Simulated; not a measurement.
# TiRe: a trial structure relaxed

Where does TiRe go from the start given, CuAu (L1_0) type (P4/mmm, No. 123)?

Method: DFT r2SCAN, scalar-relativistic, plane waves, PAW.

## Step 1: The starting structure

It takes space group P4/mmm (No. 123, tetragonal). The conventional cell has a = 2.872 Å, b = 2.872 Å, c = 3.764 Å, α = 90.00°, β = 90.00°, γ = 90.00°. Ti (site symmetry 4/mmm) has 8 Re at 2.77 Å and 4 Ti at 2.87 Å as nearest neighbours. Around Re (site symmetry 4/mmm) lie 8 Ti at 2.77 Å and 4 Re at 2.87 Å.

Structure file:

```xyz
2
Lattice="2.8718 0.0000 0.0000 0.0000 2.8718 0.0000 0.0000 0.0000 3.7641" Properties=species:S:1:pos:R:3 pbc="T T T"
Ti    1.4359    1.4359    1.8820
Re    0.0000    0.0000    0.0000
```

## Step 2: Quick check of gap, pressure and forces

input.yaml

```yaml
crystal:
  lattice:
    - [2.8717821896, 0.0, 0.0]
    - [0.0, 2.8717821896, 0.0]
    - [0.0, 0.0, 3.7640859414]
  atoms:
    - { symbol: Ti, position: [0.5, 0.5, 0.5] }
    - { symbol: Re, position: [0.0, 0.0, 0.0] }
basis:
  ecutwfc: 500
kpoints:
  mp_grid: { grid: [6, 6, 6] }
hamiltonian:
  xc: r2scan
scf:
  occupations: { method: gaussian, width: 0.1 }
  lower_state_search: "off"
output:
  forces: true
  stress: true
  eigenvalues: true
```

Started as:

```
$ dft run input.yaml --threads 1 --pin off --max-ram 2560MiB --backend cpu --events-out ev --progress --plain --runs-dir out
```

Output, shortened:

```text
[...]
SCF converged after 8 iterations
Free energy (F): -13385.325692 eV
[...]
E sigma→0 (E₀):  -13385.320449 eV
Entropy (-TS):   -0.010486 eV (-5.243 meV/atom)
Fermi energy:    18.596676 eV
[...]
--- Forces (eV/Å), atoms counted from 1 ---
  atom   1  Ti     0.00000000     0.00000000     0.00000000
  atom   2  Re    -0.00000000    -0.00000000     0.00000000
[...]
--- Stress (GPa, compression-positive) ---
        7.301528       0.000000       0.000000
        0.000000       7.301528       0.000000
        0.000000       0.000000     -20.941650
  P = ⅓ Tr σ = -2.1129 GPa (-21.129 kbar)
--- Band table (eV; the first three rows and the last of 40) ---
  k-point 0: bands = ["-62.7202", "-40.2994", "-24.0502", "-23.7716", "-23.7716", "-15.4645", "-15.2861", "-15.2861", "10.2208", "13.8987", "14.3724", "18.1242", "18.1242", "19.5203", "20.3924", "21.7086", "22.7864", "22.9996"]
[...]
```

It took 3.4 s on 1 thread of Intel Xeon Platinum 8488C (Sapphire Rapids), shared host; peak memory 0.42 GiB.

Read-out: pressure -2.1 GPa, largest force 0.00 eV/Å, gap on this mesh none (metal). By this gap the next run takes a mesh of 20×20×14.

## Step 3: The relaxation

input.yaml, as its differences from that of step 2:

```diff
@@ -11,3 +11,3 @@
 kpoints:
-  mp_grid: { grid: [6, 6, 6] }
+  mp_grid: { grid: [20, 20, 14] }
 hamiltonian:
@@ -16,3 +16,2 @@
   occupations: { method: gaussian, width: 0.1 }
-  lower_state_search: "off"
 output:
@@ -21 +20,6 @@
   eigenvalues: true
+relax:
+  adjacent_minimum: "off"
+  f_tol: 0.01
+  max_steps: 80
+  cell: { stress_tol: 0.05 }
```

Started as:

```
$ dft run input.yaml --threads 1 --pin off --max-ram 2560MiB --backend cpu --events-out ev --progress --plain --runs-dir out
```

Output:

```text
Warning: RAYON_NUM_THREADS=1 ignored (pool sized by the plan → 1); use --threads N
Engine: dft, x86_64-unknown-linux-gnu
Pseudopotentials: kind: paw
Pseudopotential: Ti, paw, valence charge 12, recommended cutoff 500 eV (meta_gga), Ti.paw
Pseudopotential: Re, paw, valence charge 15, recommended cutoff 500 eV (meta_gga), Re.paw
Functional definition: r2SCAN
  parameter k0 = 0.174
  parameter k1 = 0.065
  parameter a1 = 4.9479
  exchange = r2scan_x(k0 = k0, k1 = k1, a1 = a1)
  correlation = r2scan_c
Crystal: 2 atoms, lattice volume = 31.043 Å³
Basis set: ecut = 500 eV, 805 PW (Γ), exchange–correlation on 96×96×120 points (64 copies of the dense FFT grid, shifted against one another)
Bands: 18, of which v1, the nominal top of the filled ones, is band 14 counted from 1 (13 counted from 0)
Symmetry: 16 space group operations
Space group: P4/mmm (ITA 123), of the structure as read, at distance tolerance 3.1e-5 Å
k-points: 528 of 5600
Non-local potential: Ti, projectors of the file, l = 0: 3, l = 1: 2, l = 2: 3, l = 3: 1
Non-local potential: Re, projectors of the file, l = 0: 3, l = 1: 2, l = 2: 2, l = 3: 1
PAW form: soft (Blöchl's): semilocal exchange-correlation on the pseudo side does not see the compensation charge
PAW frozen core: Ti, regenerated for the run's functional (the file was generated under x = pbe(κ = 0.804, μ = 0.2195149727645171), c = pbe(β = 0.06672455060314922))
PAW frozen core: Re, regenerated for the run's functional (the file was generated under x = pbe(κ = 0.804, μ = 0.2195149727645171), c = pbe(β = 0.06672455060314922))
PAW one-centre angular grid: Ti, 590 points (default); XC on 160 Gauss nodes
PAW one-centre angular grid: Re, 590 points (default); XC on 160 Gauss nodes
Initial density: superposition of atomic densities (neutral atoms: chi_scale 0, normalization atom), corrected by the library's trained network
Initial wavefunctions: pseudopotential atomic-orbital guess
Functional: x = r2scan, c = r2scan; τ floored in thin density (d = 2e-4 eV/Å³)
SCF iter   1: F=—  HF=-13385.354523 eV  |F-HF|=—  |Δ(HF+E_count)|=         —  Δρ=3.12e-2  dr2=5.47e-1  dr2_τ=1.13e-1  ethr=1.77e-3  ⟨swp⟩=4.7  Hψ=39708  notcnv=0
preconditioner: auto → none  [metal: Δε(μ)=0.004 eV  Ē_g=4.959 eV  σ=0.100 eV  W_gap=0.02  n_scr=6 (ndim 8)  ℏωp=22.1 eV  f_vac=0.000  D(μ)=2.05/eV (n_scr^D=20)  sad-step TF]
SCF iter   2: F=—  HF=-13385.362922 eV  |F-HF|=—  |Δ(HF+E_count)|=   8.40e-3  Δρ=2.12e-2  dr2=2.31e-1  dr2_τ=6.12e-2  ethr=1.77e-3  ⟨swp⟩=2.0  Hψ=15889  notcnv=0  defer=126
SCF iter   3: F=—  HF=-13385.347606 eV  |F-HF|=—  |Δ(HF+E_count)|=   1.53e-2  Δρ=4.48e-3  dr2=1.82e-3  dr2_τ=1.86e-4  ethr=8.55e-4  ⟨swp⟩=2.1  Hψ=12878  notcnv=0  defer=125
SCF iter   4: F=—  HF=-13385.349482 eV  |F-HF|=—  |Δ(HF+E_count)|=   1.88e-3  Δρ=1.88e-3  dr2=1.78e-3  dr2_τ=7.81e-5  ethr=6.73e-6  ⟨swp⟩=2.2  Hψ=14405  notcnv=0  defer=125
SCF iter   5: F=—  HF=-13385.349267 eV  |F-HF|=—  |Δ(HF+E_count)|=   2.15e-4  Δρ=6.18e-4  dr2=2.42e-4  dr2_τ=1.89e-5  ethr=6.58e-6  ⟨swp⟩=1.9  Hψ=10359  notcnv=0  defer=125
SCF iter   6: F=—  HF=-13385.349249 eV  |F-HF|=—  |Δ(HF+E_count)|=   1.76e-5  Δρ=1.85e-4  dr2=2.06e-5  dr2_τ=1.60e-6  ethr=8.96e-7  ⟨swp⟩=2.0  Hψ=10561  notcnv=0  defer=126
SCF iter   7: F=—  HF=-13385.349250 eV  |F-HF|=—  |Δ(HF+E_count)|=   1.29e-6  Δρ=2.11e-5  dr2=9.14e-8  dr2_τ=2.63e-8  ethr=3.70e-10  ⟨swp⟩=4.9  Hψ=39995  notcnv=0
SCF iter   8: F=-13385.349250 eV  HF=-13385.349250 eV  |F-HF|=5.33e-10  |Δ(HF+E_count)|=   2.59e-9  Δρ=5.46e-6  dr2=4.80e-9  dr2_τ=6.42e-10  ethr=3.39e-10  ⟨swp⟩=2.1  Hψ=32411  notcnv=0
SCF 1 converged in 8 iterations: F = -13385.349250 eV  dr2 = 4.80e-9
relax step   1: F+E_penalty+E_count = -13385.34925035 eV  Δ(F+E_penalty+E_count) = +0.000e0 eV  max|allowed force component| = 6.311e-30 eV/Å  Δτ_max = 0.0000 Å  P = -2.566 GPa  Ω = 31.043 Å³  (8 SCF iters, dr2 threshold 1.00e-7 eV, accepted)
Crystal: 2 atoms, lattice volume = 30.597 Å³
Basis set: ecut = 500 eV, 781 PW (Γ), exchange–correlation on 96×96×120 points (64 copies of the dense FFT grid, shifted against one another)
Initial density: handed on by an earlier stage of this run
Initial wavefunctions: those handed on with the density
iter 1 solved again at ethr=2.14e-5 eV; its pass at ethr=3.10e-3 eV (dr2=5.77e-3 eV) is discarded
SCF iter   1: F=—  HF=-13385.495061 eV  |F-HF|=—  |Δ(HF+E_count)|=         —  Δρ=7.38e-3  dr2=5.80e-3  dr2_τ=1.14e-1  ethr=2.14e-5  ⟨swp⟩=1.9  Hψ=60207  notcnv=0
preconditioner: auto → none  [metal: Δε(μ)=0.004 eV  Ē_g=4.975 eV  σ=0.100 eV  W_gap=0.02  n_scr=6 (ndim 8)  ℏωp=22.3 eV  f_vac=0.000  D(μ)=1.72/eV (n_scr^D=18)]
SCF iter   2: F=—  HF=-13385.605392 eV  |F-HF|=—  |Δ(HF+E_count)|=   1.10e-1  Δρ=6.15e-3  dr2=1.06e-2  dr2_τ=7.87e-4  ethr=2.14e-5  ⟨swp⟩=2.0  Hψ=18989  notcnv=0
SCF iter   3: F=—  HF=-13385.609426 eV  |F-HF|=—  |Δ(HF+E_count)|=   4.03e-3  Δρ=8.26e-3  dr2=3.34e-2  dr2_τ=2.60e-3  ethr=2.14e-5  ⟨swp⟩=2.3  Hψ=15955  notcnv=0  defer=2  recentre
SCF iter   4: F=—  HF=-13385.605870 eV  |F-HF|=—  |Δ(HF+E_count)|=   3.56e-3  Δρ=3.82e-3  dr2=1.70e-3  dr2_τ=1.69e-4  ethr=2.14e-5  ⟨swp⟩=2.0  Hψ=13412  notcnv=0  defer=2
SCF iter   5: F=—  HF=-13385.606919 eV  |F-HF|=—  |Δ(HF+E_count)|=   1.05e-3  Δρ=1.69e-3  dr2=2.45e-4  dr2_τ=3.01e-5  ethr=6.31e-6  ⟨swp⟩=2.2  Hψ=14876  notcnv=0  defer=2
SCF iter   6: F=—  HF=-13385.607140 eV  |F-HF|=—  |Δ(HF+E_count)|=   2.20e-4  Δρ=4.73e-4  dr2=4.52e-5  dr2_τ=3.36e-6  ethr=9.09e-7  ⟨swp⟩=2.0  Hψ=15024  notcnv=0  defer=2
SCF iter   7: F=—  HF=-13385.607140 eV  |F-HF|=—  |Δ(HF+E_count)|=   7.42e-7  Δρ=1.03e-4  dr2=2.14e-6  dr2_τ=1.07e-7  ethr=1.68e-7  ⟨swp⟩=2.0  Hψ=16111  notcnv=0  defer=2
SCF iter   8: F=-13385.607141 eV  HF=-13385.607141 eV  |F-HF|=1.13e-8  |Δ(HF+E_count)|=   2.89e-7  Δρ=1.83e-5  dr2=7.37e-8  dr2_τ=9.42e-9  ethr=7.41e-10  ⟨swp⟩=3.0  Hψ=39176  notcnv=0
the search or the solves at the SCF's close seem to have found levels that the self-consistency loop had missed (the run counts 1). By its estimate they hold under 1e-12 electrons; where the run keeps them, the occupations were computed again with them
SCF 2 converged in 8 iterations: F = -13385.607141 eV  dr2 = 7.37e-8
relax step   2: F+E_penalty+E_count = -13385.60714066 eV  Δ(F+E_penalty+E_count) = -2.579e-1 eV  max|allowed force component| = 1.430e-29 eV/Å  Δτ_max = 0.0000 Å  P = -1.227 GPa  Ω = 30.597 Å³  energy of the carried Pulay correction = +1.878e-4 eV  (8 SCF iters, dr2 threshold 2.00e-7 eV, accepted)
Crystal: 2 atoms, lattice volume = 30.099 Å³
Basis set: ecut = 500 eV, 789 PW (Γ), exchange–correlation on 96×96×120 points (64 copies of the dense FFT grid, shifted against one another)
iter 1 solved again at ethr=1.51e-5 eV; its pass at ethr=3.10e-3 eV (dr2=4.07e-3 eV) is discarded
SCF iter   1: F=—  HF=-13385.740569 eV  |F-HF|=—  |Δ(HF+E_count)|=         —  Δρ=5.99e-3  dr2=4.14e-3  dr2_τ=1.26e-1  ethr=1.51e-5  ⟨swp⟩=1.8  Hψ=60753  notcnv=0
preconditioner: auto → none  [metal: Δε(μ)=0.009 eV  Ē_g=5.121 eV  σ=0.100 eV  W_gap=0.05  n_scr=6 (ndim 8)  ℏωp=22.4 eV  f_vac=0.000  D(μ)=1.57/eV (n_scr^D=18)]
SCF iter   2: F=—  HF=-13385.854700 eV  |F-HF|=—  |Δ(HF+E_count)|=   1.14e-1  Δρ=4.76e-3  dr2=5.03e-3  dr2_τ=5.61e-4  ethr=1.51e-5  ⟨swp⟩=2.0  Hψ=18973  notcnv=0
SCF iter   3: F=—  HF=-13385.856790 eV  |F-HF|=—  |Δ(HF+E_count)|=   2.09e-3  Δρ=5.40e-3  dr2=1.33e-2  dr2_τ=1.03e-3  ethr=1.51e-5  ⟨swp⟩=2.0  Hψ=13278  notcnv=0  recentre
SCF iter   4: F=—  HF=-13385.855469 eV  |F-HF|=—  |Δ(HF+E_count)|=   1.32e-3  Δρ=2.85e-3  dr2=1.22e-3  dr2_τ=1.40e-4  ethr=1.51e-5  ⟨swp⟩=2.0  Hψ=12146  notcnv=0
SCF iter   5: F=—  HF=-13385.856032 eV  |F-HF|=—  |Δ(HF+E_count)|=   5.63e-4  Δρ=1.06e-3  dr2=9.63e-5  dr2_τ=1.41e-5  ethr=4.51e-6  ⟨swp⟩=2.4  Hψ=11957  notcnv=0
SCF iter   6: F=—  HF=-13385.856130 eV  |F-HF|=—  |Δ(HF+E_count)|=   9.83e-5  Δρ=2.27e-4  dr2=1.00e-5  dr2_τ=8.44e-7  ethr=3.57e-7  ⟨swp⟩=2.0  Hψ=15022  notcnv=0
SCF iter   7: F=—  HF=-13385.856130 eV  |F-HF|=—  |Δ(HF+E_count)|=   2.59e-7  Δρ=6.14e-5  dr2=6.72e-7  dr2_τ=6.58e-8  ethr=3.72e-8  ⟨swp⟩=2.1  Hψ=16505  notcnv=0
SCF iter   8: F=-13385.856130 eV  HF=-13385.856130 eV  |F-HF|=2.19e-8  |Δ(HF+E_count)|=   1.45e-7  Δρ=1.64e-5  dr2=3.44e-8  dr2_τ=4.19e-9  ethr=7.41e-10  ⟨swp⟩=5.0  Hψ=38883  notcnv=0
SCF 3 converged in 8 iterations: F = -13385.856130 eV  dr2 = 3.44e-8
relax step   3: F+E_penalty+E_count = -13385.85613014 eV  Δ(F+E_penalty+E_count) = -2.490e-1 eV  max|allowed force component| = 2.130e-29 eV/Å  Δτ_max = 0.0000 Å  P = +0.373 GPa  Ω = 30.099 Å³  energy of the carried Pulay correction = +4.011e-4 eV  (8 SCF iters, dr2 threshold 2.00e-7 eV, accepted)
[... 13 lines left out ...]
relax step   4: F+E_penalty+E_count = -13386.02636504 eV  Δ(F+E_penalty+E_count) = -1.702e-1 eV  max|allowed force component| = 3.155e-30 eV/Å  Δτ_max = 0.0000 Å  P = +0.826 GPa  Ω = 29.836 Å³  energy of the carried Pulay correction = +5.141e-4 eV  (7 SCF iters, dr2 threshold 2.00e-7 eV, accepted)
[... 12 lines left out ...]
relax step   5: F+E_penalty+E_count = -13386.05812939 eV  Δ(F+E_penalty+E_count) = -3.176e-2 eV  max|allowed force component| = 8.283e-30 eV/Å  Δτ_max = 0.0000 Å  P = +0.125 GPa  Ω = 29.872 Å³  energy of the carried Pulay correction = +4.969e-4 eV  (7 SCF iters, dr2 threshold 2.00e-7 eV, accepted)
[... 13 lines left out ...]
relax step   6: F+E_penalty+E_count = -13386.05982397 eV  Δ(F+E_penalty+E_count) = -1.695e-3 eV  max|allowed force component| = 1.775e-30 eV/Å  Δτ_max = 0.0000 Å  P = -0.135 GPa  Ω = 29.902 Å³  energy of the carried Pulay correction = +4.844e-4 eV  (7 SCF iters, dr2 threshold 2.00e-7 eV, accepted)
[... 9 lines left out ...]
relax step   7: F+E_penalty+E_count = -13386.05984303 eV  Δ(F+E_penalty+E_count) = -1.905e-5 eV  max|allowed force component| = 3.944e-31 eV/Å  Δτ_max = 0.0000 Å  P = -0.006 GPa  Ω = 29.886 Å³  energy of the carried Pulay correction = +4.914e-4 eV  (4 SCF iters, dr2 threshold 7.77e-8 eV, accepted)
Basis set: ecut = 500 eV, 747 PW (Γ), exchange–correlation on 96×96×96 points (64 copies of the dense FFT grid, shifted against one another)
Initial wavefunctions: pseudopotential atomic-orbital guess (no wavefunctions were taken with the density)
iter 1 solved again at ethr=4.64e-8 eV; its pass at ethr=3.10e-3 eV (dr2=1.25e-5 eV) is discarded
SCF iter   1: F=—  HF=-13386.060308 eV  |F-HF|=—  |Δ(HF+E_count)|=         —  Δρ=4.01e-4  dr2=4.92e-6  dr2_τ=5.98e-5  ethr=4.64e-8  ⟨swp⟩=3.1  Hψ=65901  notcnv=0
SCF iter   2: F=—  HF=-13386.060328 eV  |F-HF|=—  |Δ(HF+E_count)|=   1.92e-5  Δρ=1.96e-4  dr2=1.33e-6  dr2_τ=2.02e-6  ethr=1.82e-8  ⟨swp⟩=2.8  Hψ=16257  notcnv=0
SCF iter   3: F=—  HF=-13386.060334 eV  |F-HF|=—  |Δ(HF+E_count)|=   6.77e-6  Δρ=1.36e-4  dr2=9.48e-6  dr2_τ=6.50e-7  ethr=4.92e-9  ⟨swp⟩=2.4  Hψ=15349  notcnv=0  recentre
SCF iter   4: F=—  HF=-13386.060333 eV  |F-HF|=—  |Δ(HF+E_count)|=   1.14e-6  Δρ=2.16e-5  dr2=1.18e-7  dr2_τ=2.78e-8  ethr=4.92e-9  ⟨swp⟩=2.3  Hψ=13999  notcnv=0
SCF iter   5: F=—  HF=-13386.060333 eV  |F-HF|=—  |Δ(HF+E_count)|=   3.15e-8  Δρ=5.77e-6  dr2=2.85e-9  dr2_τ=1.74e-9  ethr=4.35e-10  ⟨swp⟩=2.1  Hψ=10979  notcnv=0
SCF iter   6: F=—  HF=-13386.060333 eV  |F-HF|=—  |Δ(HF+E_count)|=   3.74e-9  Δρ=1.14e-6  dr2=1.45e-10  dr2_τ=8.28e-11  ethr=1.05e-11  ⟨swp⟩=2.1  Hψ=14062  notcnv=0
SCF iter   7: F=-13386.060333 eV  HF=-13386.060333 eV  |F-HF|=1.82e-12  |Δ(HF+E_count)|=  2.02e-10  Δρ=2.33e-7  dr2=8.20e-12  dr2_τ=1.93e-12  ethr=1.00e-12  ⟨swp⟩=5.6  Hψ=39153  notcnv=0
SCF 8 converged in 7 iterations: F = -13386.060333 eV  dr2 = 8.20e-12
relax step   8: F+E_penalty+E_count = -13386.06033323 eV  Δ(F+E_penalty+E_count) = -4.902e-4 eV  max|allowed force component| = 3.787e-29 eV/Å  Δτ_max = 0.0000 Å  P = -0.016 GPa  Ω = 29.886 Å³  stress off target by 4.33e-2 GPa  SCF on the basis re-selected at this cell (its energy is not comparable with the rows above)  (7 SCF iters)
basis re-selected at this cell: Δ(F+E_penalty+E_count) = -4.902e-4 eV, ΔP = -0.010 GPa vs the last step (what re-selecting the basis moved, of the pressure what is left beyond the Pulay correction that the steps carried, after the strain that the cell walked since its last selection, with what the two solves' SCF thresholds leave and, on support functions, any second-order correction that the steps lacked; it is no measure of the basis error at this ecutwfc). The dense FFT grid was sized anew with the basis: this SCF ran on 24×24×24 points, the steps before it on 24×24×30, so part of this shift can come from that change (see relax.cell in the input reference). This SCF's stress stands 4.33e-2 GPa from its target on what of the cell is left free (relax.cell.stress_tol is 5.00e-2 GPa) and its largest allowed force component is 3.79e-29 eV/Å (relax.f_tol is 1.00e-2 eV/Å): within both
SCF converged after 7 iterations
Free energy (F): -13386.060333 eV
Harris-Foulkes:  -13386.060333 eV  (|F-HF|=1.82e-12)
Internal energy: -13386.053439 eV  (E = F + TS)
E sigma→0 (E₀):  -13386.056886 eV
Entropy (-TS):   -0.006894 eV (-3.447 meV/atom)
Fermi energy:    19.018580 eV
--- Per-component energies (eV) ---
  E_band       = -244.916037
  E_kinetic    = 816.238999
  E_local      = -1518.244888  (includes V_loc(G=0)·N_el)
  E_nonlocal   = 57.393641
  E_hartree    = 584.994788
  E_xc         = -480.492653
  E_vxc        = -474.780855  (∫ρ·V_xc dr)
  E_paw        = -9746.396458  (= ΣΔE_a)
  E_vpaw       = -322.619843  (= ΣTr[D̂ρ^β])
  E_aug_tail   = 0.000062  (compensation charges beyond the density's cutoff)
  E_vtau       = 27.107249  (kinetic-family band-sum trace: ∫τ·v_τ [+ j·A + Jᵃ·Aᵃ] dr)
  E_ewald      = -3098.822604
  E_core_change = -0.724328  (= ΣΔE_core)
  E_smearing   = -0.006894  (= −TS)
  E_closure    = 0.000000  (closes the sum)
  Σ components = -13386.060333   (vs F -13386.060333, Δ=0.00e0)
--- Forces (eV/Å), atoms counted from 1 ---
  atom   1  Ti     0.00000000    -0.00000000     0.00000000
  atom   2  Re     0.00000000     0.00000000     0.00000000
  max |Σ_I F_I| component: 7.57e-29 eV/Å
--- Stress (GPa, compression-positive) ---
       -0.002827       0.000000       0.000000
        0.000000      -0.002827       0.000000
        0.000000       0.000000      -0.043281
  P = ⅓ Tr σ = -0.0163 GPa (-0.163 kbar)
--- Band table (eV; the first three rows and the last of 528) ---
  k-point 0: bands = ["-61.8872", "-39.3106", "-23.1100", "-23.1100", "-23.1079", "-14.4155", "-14.4129", "-14.4129", "10.9524", "14.7017", "14.7020", "19.0559", "19.0559", "19.0710", "22.3241", "22.3437", "24.1060", "24.1103"]
  k-point 1: bands = ["-61.8868", "-39.3098", "-23.1177", "-23.1085", "-23.1085", "-14.4285", "-14.4135", "-14.4135", "11.0701", "14.7610", "14.7899", "19.0335", "19.0335", "19.1176", "22.1921", "22.3883", "23.8124", "23.8124"]
  k-point 2: bands = ["-61.8855", "-39.3076", "-23.1450", "-23.1043", "-23.1043", "-14.4649", "-14.4152", "-14.4152", "11.4128", "14.9358", "15.0403", "18.9742", "18.9742", "19.2555", "21.8173", "22.5148", "23.1372", "23.1372"]
  k-point 527: bands = ["-61.8603", "-39.2496", "-23.2748", "-23.2748", "-23.2690", "-14.6235", "-14.6235", "-14.6232", "16.3000", "16.3133", "16.3133", "18.3599", "18.3631", "18.3631", "22.5198", "22.5287", "23.2345", "23.2423"]
--- Relaxed structure (7 steps of the walk, 7 accepted, 1 SCFs on fresh bases) ---
  F+E_penalty+E_count = -13386.06033323 eV   max|allowed force component| = 3.787e-29 eV/Å   (the final SCF, on the basis selected at the relaxed cell)
  cell:  # Å, volume = 29.8856 Å³
    - [3.101782893725702, -2.529758097356732e-34, 0.0]
    - [-2.529758097356732e-34, 3.101782893725702, 0.0]
    - [0.0, 0.0, 3.1062749454701337]
  atoms:
    - { symbol: Ti, position: [0.5000000000000001, 0.5000000000000001, 0.5] }
    - { symbol: Re, position: [2.364265435915681e-35, -1.1526612651555676e-35, 0.0] }
```

Wall time 4 min (1 thread of Intel Xeon Platinum 8488C (Sapphire Rapids), shared host); peak memory 0.72 GiB.

The steps of the relaxation:

```
step  energy from step 1 (eV/cell)  largest force component (eV/Å)  pressure (GPa)  volume (Å³)
   1                        0.0000                          0.0000           -2.57        31.04
   2                       -0.2579                          0.0000           -1.23        30.60
   3                       -0.5069                          0.0000            0.37        30.10
   4                       -0.6771                          0.0000            0.83        29.84
   5                       -0.7089                          0.0000            0.12        29.87
   6                       -0.7106                          0.0000           -0.14        29.90
   7                       -0.7106                          0.0000           -0.01        29.89
   8                       -0.7111                          0.0000           -0.02        29.89
```

Step 1 is the start. Step 8 repeats the geometry before it on a plane-wave basis chosen anew for that cell, so its energy need not be comparable with the rows above.

|  | before | after | change |
| --- | --- | --- | --- |
| a (Å) | 2.872 | 3.102 | +8.0 % |
| b (Å) | 2.872 | 3.102 | +8.0 % |
| c (Å) | 3.764 | 3.106 | -17.5 % |
| volume (Å³/atom) | 15.52 | 14.94 | -3.7 % |
| shortest distance (Å) | 2.769 | 2.688 | -2.9 % |
| space group (0.01 Å) | P4/mmm | Pm-3m | changed |

Forces and stress were held to the start's 16 operations: a distortion of lower symmetry was not tested.

[end of part 1 of 2]
